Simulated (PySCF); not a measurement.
# TcSCl₂: structure of the doublet

Aim: relax TcSCl₂ as a doublet from a hand-made T-shaped (ligand arrangement 2) geometry, check by its vibrations whether the end is a minimum, and collect its spectrum and constants.

Program: PySCF 2.14.0. Level of theory: PBE0, basis Tc def2-SVP with ECP28, S def2-SVP, Cl def2-SVP, scalar-relativistic core potentials, no spin–orbit coupling, density fitting. These are calculated values, not measurements.

## 1. The system as given

4 atoms, charge 0, spin multiplicity 2.

Bond lengths: Tc1–S2 2.140 Å, Tc1–Cl3 2.270 Å, Tc1–Cl4 2.270 Å. Angles: S2–Tc1–Cl3 88.0°, S2–Tc1–Cl4 88.0°, Cl3–Tc1–Cl4 176.0°.

Coordinates in bohr (charge 0 multiplicity 2):
```
Tc    0.0000    0.0000   -0.6960
S     0.0000    0.0000    3.3480
Cl    4.2870    0.0000   -0.5463
Cl   -4.2870    0.0000   -0.5463
```

## 2. Relaxation: T-shaped (ligand arrangement 2) start, doublet

The steps below are one call of a driver around PySCF. For each, scf.py gives the equivalent set-up of the SCF; relaxations use the driver's own optimiser. Before each start the driver seeks the lowest SCF state from one or more starting densities and follows internal instabilities, so scf.py alone need not reach the same state.

The program finds C2v symmetry in the start, which this walk keeps. Threshold on the gradient: 0.0003 Eh/bohr, with a further test on the energy change.

Input file scf.py:

```python
from pyscf import gto, scf, dft
mol = gto.M(atom='''
Tc     0.000000     0.000000    -0.368292
S      0.000000     0.000000     1.771708
Cl     2.268600    -0.000000    -0.289092
Cl    -2.268600     0.000000    -0.289092''',
    basis={'Tc': 'def2-SVP', 'S': 'def2-SVP', 'Cl': 'def2-SVP'},
    ecp={'Tc': 'def2-SVP'},
    charge=0, spin=1)
mf = dft.UKS(mol, xc='PBE0')
mf.grids.atom_grid = (50, 194)
aux = {'Tc': 'def2-universal-JKFIT', 'S': 'def2-universal-JKFIT', 'Cl': 'def2-universal-JKFIT'}
mf = mf.density_fit(auxbasis=aux)
mf.kernel()
```

Energy and gradient, step by step:

```csv
step,energy (Eh),change (kJ/mol),largest symmetric gradient (Eh/bohr)
0,-1398.559222,0.00,0.04049
1,-1398.573415,-37.26,0.04159
2,-1398.587308,-73.74,0.04490
3,-1398.593565,-90.17,0.02381
4,-1398.597953,-101.69,0.01718
5,-1398.602869,-114.59,0.01716
6,-1398.604012,-117.60,0.00458
7,-1398.604094,-117.81,0.00103
8,-1398.604102,-117.83,0.00013
9,-1398.604102,-117.83,0.00004
```

The walk took 17 s on 4 threads, shared host.

After 9 steps and 117.8 kJ/mol it ends at C2v: Tc–Cl 2.236 Å (×2), Tc–S 2.079 Å; Cl–Tc–Cl 132.6°, Cl–Tc–S 113.7° (×2).

## 3. Is it a minimum? Harmonic modes

On the finer grid the gradient is checked again; gradients at displacements of ±0.01 bohr then give force constants and infrared intensities.

Changes to scf.py since step 2:

```diff
@@ -3,4 +3,4 @@
-Tc     0.000000     0.000000    -0.368292
-S      0.000000     0.000000     1.771708
-Cl     2.268600    -0.000000    -0.289092
-Cl    -2.268600     0.000000    -0.289092''',
+Tc    -0.000000     0.000000    -0.017177
+S     -0.000000     0.000000     2.061391
+Cl     2.046352    -0.000000    -0.917510
+Cl    -2.046352     0.000000    -0.917510''',
@@ -11 +11 @@
-mf.grids.atom_grid = (50, 194)
+mf.grids.atom_grid = (75, 302)
```

This SCF starts from the last density.

SCF at the final geometry:

```text
init E= -1398.60406750924
[... the frontier-level lines of each cycle are left out ...]
cycle= 1 E= -1398.60406750718  delta_E= 2.07e-09  |g|= 6.2e-05  |ddm|= 0.000107
cycle= 2 E= -1398.60406748525  delta_E= 2.19e-08  |g|= 0.000204  |ddm|= 0.000278
cycle= 3 E= -1398.604067509  delta_E= -2.38e-08  |g|= 3.59e-05  |ddm|= 0.000206
cycle= 4 E= -1398.60406750974  delta_E= -7.31e-10  |g|= 1.53e-06  |ddm|= 3.75e-05
cycle= 5 E= -1398.60406750975  delta_E= -1.07e-11  |g|= 8.43e-07  |ddm|= 3.6e-06
Extra cycle  E= -1398.60406750974  delta_E= 5.46e-12  |g|= 1.2e-06  |ddm|= 3.62e-06
converged SCF energy = -1398.60406750974  <S^2> = 1.7897214  2S+1 = 2.8563763
```

The whole step took 35 s.

Geometry: C2v; Tc–Cl 2.236 Å (×2), Tc–S 2.079 Å; Cl–Tc–Cl 132.5°, Cl–Tc–S 113.7° (×2).

Harmonic modes (main isotopes):

```
symmetry  ω (cm⁻¹)  IR (km/mol)
      b1        90          4.1
      a1       107          0.1
      b2       122          1.4
      a1       381         19.3
      b2       417          150
      a1       563         24.9
```

All wavenumbers are real: a minimum.

Constants and moments:

- Dipole moment: 0.21 D
- Highest occupied level: -6.68 eV
- Lowest empty level: -3.88 eV
- Rotational constants: 0.08655, 0.05756, 0.03457 cm⁻¹
- Zero-point energy: 10.0 kJ/mol
- Principal polarisabilities: 41.4, 89.8, 92.6 bohr³
- Atomisation energy without zero-point energy: 1096 kJ/mol
- Principal traceless quadrupole moments about the centre of mass: -4.12, 1.17, 2.95 D Å
- Entropy at 298.15 K and 1 bar (electronic part: spin only): 347.2 J/(mol K)
- Heat capacity Cp at 298.15 K: 74.6 J/(mol K)
- Enthalpy at 298.15 K above 0 K: 17.72 kJ/mol
- Rotational symmetry number: 2
- Spin squared ⟨S²⟩: 1.790

Charges (e) and bond orders:

```json
{"atom": "Tc1", "Mulliken": "0.35", "Löwdin": "-0.70", "polar tensor": "1.40", "spin (Mulliken)": "1.59", "Mayer order to Tc1": "–"}
{"atom": "S2", "Mulliken": "0.01", "Löwdin": "0.37", "polar tensor": "-0.30", "spin (Mulliken)": "-0.72", "Mayer order to Tc1": "2.16"}
{"atom": "Cl3,4", "Mulliken": "-0.18", "Löwdin": "0.16", "polar tensor": "-0.55", "spin (Mulliken)": "0.06", "Mayer order to Tc1": "1.18"}
```

Outer orbital energies (eV). α occupied: -11.02, -10.17, -10.05, -9.73, -9.18, -8.58, -8.41, -7.78; empty: -3.88, -3.68, -3.24, 0.18. β occupied: -10.89, -10.51, -10.15, -10.05, -9.72, -9.66, -8.82, -6.68; empty: -3.82, -3.71, -3.30, -2.86.

Mulliken populations on Tc1 (outside its core potential): s 2.44, p 6.53, d 5.66, f 0.02.

## 4. What came out

```
                                          quantity                                                                   value
                                           minimum                                         broken-symmetry (Ms = 1/2), C2v
                                          geometry  Tc–Cl 2.236 Å (×2), Tc–S 2.079 Å; Cl–Tc–Cl 132.5°, Cl–Tc–S 113.7° (×2)
                                wavenumbers (cm⁻¹)               90 (b1), 107 (a1), 122 (b2), 381 (a1), 417 (b2), 563 (a1)
                                     dipole moment                                                                  0.21 D
highest occupied, lowest empty level (either spin)                                                         -6.68, -3.88 eV
                        polar-tensor charge of Tc1                                                                 +1.40 e
                                 zero-point energy                                                             10.0 kJ/mol
                               entropy at 298.15 K                                                         347.2 J/(mol K)
         atomisation energy (no zero-point energy)                                                             1096 kJ/mol
                                              ⟨S²⟩                                                                   1.790
```

What this shows: The molecule stays C2v, as typed, and the end point is a minimum. The determinant is spin-contaminated (⟨S²⟩ = 1.79 against 0.75), so it is no pure spin state. The strongest infrared band lies at 417 cm⁻¹ (b2, stretch). Other starts or spin states, not run here, may lie lower. The determinant is spin-contaminated (⟨S²⟩ = 1.79, pure value 0.75). Take wavenumbers under 90 cm⁻¹ as rough. One determinant may miss the lowest occupation of an open d or f shell.

The search up to here took 70 s.
